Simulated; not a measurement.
# An N vacancy in wurtzite GaN, 95 atoms, charge +3, part 2 of 2

PAW.

### 5 Single point with HSE06

The input, in.yaml:

```yaml
crystal:
  lattice:
    - [9.548238, 0.000000, 0.000000]
    - [0.000000, 11.025355, 0.000000]
    - [0.000000, 0.000000, 10.371236]
  atoms:
    - { symbol: Ga, position: [0.166377, 0.084139, 0.248200] }
    - { symbol: Ga, position: [0.166342, 0.086153, 0.750642] }
    - { symbol: Ga, position: [0.999788, 0.333498, 0.248585] }
    - { symbol: Ga, position: [0.999086, 0.334191, 0.748694] }
    - { symbol: Ga, position: [0.498677, 0.083283, 0.248722] }
    - { symbol: Ga, position: [0.498378, 0.085006, 0.751306] }
    - { symbol: Ga, position: [0.332942, 0.333515, 0.248471] }
    - { symbol: Ga, position: [0.333649, 0.334133, 0.748740] }
    - { symbol: Ga, position: [0.166388, 0.581647, 0.248666] }
    - { symbol: Ga, position: [0.166410, 0.580639, 0.756596] }
    - { symbol: Ga, position: [0.998685, 0.833096, 0.248624] }
    - { symbol: Ga, position: [0.999174, 0.837049, 0.755057] }
    - { symbol: Ga, position: [0.834068, 0.083274, 0.248697] }
    - { symbol: Ga, position: [0.834386, 0.085015, 0.751304] }
    - { symbol: Ga, position: [0.666334, 0.325776, 0.247236] }
    - { symbol: Ga, position: [0.666365, 0.331582, 0.749123] }
    - { symbol: Ga, position: [0.513626, 0.578815, 0.236164] }
    - { symbol: Ga, position: [0.501074, 0.582274, 0.750676] }
    - { symbol: Ga, position: [0.334099, 0.833080, 0.248678] }
    - { symbol: Ga, position: [0.333650, 0.837079, 0.755112] }
    - { symbol: Ga, position: [0.819284, 0.579007, 0.236057] }
    - { symbol: Ga, position: [0.831754, 0.582299, 0.750819] }
    - { symbol: Ga, position: [0.666417, 0.837073, 0.247849] }
    - { symbol: Ga, position: [0.666400, 0.840513, 0.753562] }
    - { symbol: Ga, position: [0.997815, 0.170286, 0.499635] }
    - { symbol: Ga, position: [0.000026, 0.167375, 0.999593] }
    - { symbol: Ga, position: [0.335133, 0.170211, 0.499706] }
    - { symbol: Ga, position: [0.332876, 0.167369, 0.999599] }
    - { symbol: Ga, position: [0.166309, 0.416440, 0.502590] }
    - { symbol: Ga, position: [0.166453, 0.415538, 0.000072] }
    - { symbol: Ga, position: [0.021716, 0.681496, 0.512055] }
    - { symbol: Ga, position: [0.997992, 0.666367, 0.002732] }
    - { symbol: Ga, position: [0.666434, 0.152247, 0.501891] }
    - { symbol: Ga, position: [0.666468, 0.164824, 0.997982] }
    - { symbol: Ga, position: [0.516516, 0.405702, 0.497832] }
    - { symbol: Ga, position: [0.500389, 0.414852, 0.997235] }
    - { symbol: Ga, position: [0.309913, 0.681991, 0.512365] }
    - { symbol: Ga, position: [0.335073, 0.666295, 0.002686] }
    - { symbol: Ga, position: [0.166430, 0.925371, 0.502131] }
    - { symbol: Ga, position: [0.166477, 0.917686, 0.001518] }
    - { symbol: Ga, position: [0.816274, 0.405444, 0.497898] }
    - { symbol: Ga, position: [0.832567, 0.414887, 0.997295] }
    - { symbol: Ga, position: [0.666841, 0.683468, 0.512320] }
    - { symbol: Ga, position: [0.666463, 0.670696, 0.991030] }
    - { symbol: Ga, position: [0.497780, 0.919430, 0.502746] }
    - { symbol: Ga, position: [0.499288, 0.918557, 0.001183] }
    - { symbol: Ga, position: [0.834971, 0.919550, 0.502773] }
    - { symbol: Ga, position: [0.833706, 0.918536, 0.001159] }
    - { symbol: N, position: [0.999983, 0.167440, 0.188072] }
    - { symbol: N, position: [0.999723, 0.168507, 0.686992] }
    - { symbol: N, position: [0.332854, 0.167428, 0.188071] }
    - { symbol: N, position: [0.333107, 0.168470, 0.686992] }
    - { symbol: N, position: [0.166381, 0.416679, 0.188574] }
    - { symbol: N, position: [0.166448, 0.418047, 0.689108] }
    - { symbol: N, position: [0.994286, 0.662994, 0.196353] }
    - { symbol: N, position: [0.999625, 0.667142, 0.690914] }
    - { symbol: N, position: [0.666429, 0.162084, 0.185010] }
    - { symbol: N, position: [0.666418, 0.164886, 0.688767] }
    - { symbol: N, position: [0.501923, 0.413512, 0.187015] }
    - { symbol: N, position: [0.501799, 0.418634, 0.683494] }
    - { symbol: N, position: [0.338813, 0.662860, 0.196519] }
    - { symbol: N, position: [0.333364, 0.667207, 0.690900] }
    - { symbol: N, position: [0.166463, 0.915072, 0.190143] }
    - { symbol: N, position: [0.166447, 0.917262, 0.689200] }
    - { symbol: N, position: [0.830905, 0.413626, 0.187212] }
    - { symbol: N, position: [0.831013, 0.418749, 0.683483] }
    - { symbol: N, position: [0.666461, 0.673717, 0.178157] }
    - { symbol: N, position: [0.666522, 0.672271, 0.693234] }
    - { symbol: N, position: [0.498688, 0.916679, 0.188942] }
    - { symbol: N, position: [0.498460, 0.917834, 0.689190] }
    - { symbol: N, position: [0.834215, 0.916680, 0.188903] }
    - { symbol: N, position: [0.834386, 0.917844, 0.689186] }
    - { symbol: N, position: [0.166366, 0.088761, 0.437167] }
    - { symbol: N, position: [0.166357, 0.083473, 0.938365] }
    - { symbol: N, position: [0.995161, 0.341299, 0.437441] }
    - { symbol: N, position: [0.999554, 0.334191, 0.936600] }
    - { symbol: N, position: [0.495786, 0.080842, 0.436980] }
    - { symbol: N, position: [0.498282, 0.083683, 0.938117] }
    - { symbol: N, position: [0.337359, 0.341354, 0.437348] }
    - { symbol: N, position: [0.333103, 0.334193, 0.936691] }
    - { symbol: N, position: [0.166259, 0.583930, 0.439006] }
    - { symbol: N, position: [0.166417, 0.584489, 0.943222] }
    - { symbol: N, position: [0.999246, 0.834424, 0.438149] }
    - { symbol: N, position: [0.999830, 0.832497, 0.941656] }
    - { symbol: N, position: [0.836882, 0.080916, 0.436955] }
    - { symbol: N, position: [0.834432, 0.083666, 0.938111] }
    - { symbol: N, position: [0.666213, 0.309844, 0.433462] }
    - { symbol: N, position: [0.666384, 0.332280, 0.936209] }
    - { symbol: N, position: [0.499656, 0.582952, 0.937481] }
    - { symbol: N, position: [0.333159, 0.834563, 0.438139] }
    - { symbol: N, position: [0.332973, 0.832435, 0.941730] }
    - { symbol: N, position: [0.666176, 0.544084, 0.415976] }
    - { symbol: N, position: [0.833154, 0.582989, 0.937605] }
    - { symbol: N, position: [0.666290, 0.838167, 0.437866] }
    - { symbol: N, position: [0.666382, 0.837611, 0.938477] }
  symmetry: { detect: false }
kpoints:
  mp_grid: { grid: [1, 1, 1], shift: [0.25, 0.25, 0.25] }
hamiltonian:
  xc: hse06
total_charge: 3
scf:
  occupations: { method: fermi_dirac, width: 0.01 }
output:
  forces: true
  eigenvalues: true
  populations: true
  charged_corrections: { epsilon: 9.5 }
  eigenstates: { kpoints: [[0.25, 0.25, 0.25]], e_range: [-6.0, 6.0], localisation: true }
```

On the command line:

```sh
$ dft run in.yaml --threads 8 --pin off --max-ram 118750MiB --runs-dir r --events-out ev --progress --plain --backend cuda --devices 0, --max-vram 170GiB
```

From the report of the run (the log itself wasn't saved):

```tsv
item	value
plane waves	21341
k points	1
bands	523
electrons	856
SCF iterations	20
outer exchange loops	2
free energy (eV)	-199724.7556
E at zero smearing (eV)	-199724.7556
Fermi energy (eV)	9.832
largest force (eV/Å)	0.234 on atom 31
monopole term (eV)	1.869
```

Run time: 36 s. Hardware: 1 × NVIDIA GB200 with 8 threads of Arm Neoverse-V2, shared host; peak host memory 4.7 GiB.

Spacing of the frontier levels at the single k point (¼, ¼, ¼): 2.12 eV (8.769 to 10.894 eV).

Frontier states and how far they spread:

```tsv
level (eV)	spin	filling	atoms sharing it	main element	its share	largest atom
-0.53	both	2.00	52.5	N	0.83	–
-0.51	both	2.00	51.1	N	0.83	–
-0.46	both	2.00	50.3	N	0.83	–
-0.44	both	2.00	51.7	N	0.84	–
-0.28	both	2.00	37.5	N	0.84	–
-0.08	both	2.00	45.9	N	0.85	–
0.00	both	2.00	41.1	N	0.86	–
2.12	both	0.00	15.3	Ga	0.59	Ga37 (0.15)
```

### 6 What came out

This closing draws on all 2 parts.

```
                   level         time  top filled to lowest empty (eV)
      PBEsol, relaxation  6.5 s (GPU)                             1.27
                   HSE06   36 s (GPU)                             2.22
HSE06, at the band's top   36 s (GPU)                             2.12
```

```
                   quantity                             value
                 relaxation  7 recorded steps, 2.20 eV gained
              largest shift                     0.48 Å (Ga17)
barrier forwards, backwards                     2.69, 2.69 eV
                       jump                       N by 3.17 Å
            band iterations                                 8
    top less start by HSE06                           3.01 eV
```

**In words.** Relaxation gains 2.20 eV, with shifts up to 0.48 Å (Ga17). The PBEsol barrier is 2.69 eV forwards and 2.69 eV back, about 104 times kT at 300 K, without charge corrections. The cell's size and k points aren't converged for it. The top is a first-order saddle. On the same two geometries HSE06 gives 3.01 eV. At the same k points, PBEsol gives a spacing 0.95 eV smaller than the 2.22 eV of HSE06. In a defect cell this spacing can involve defect levels, so it need not be the gap.
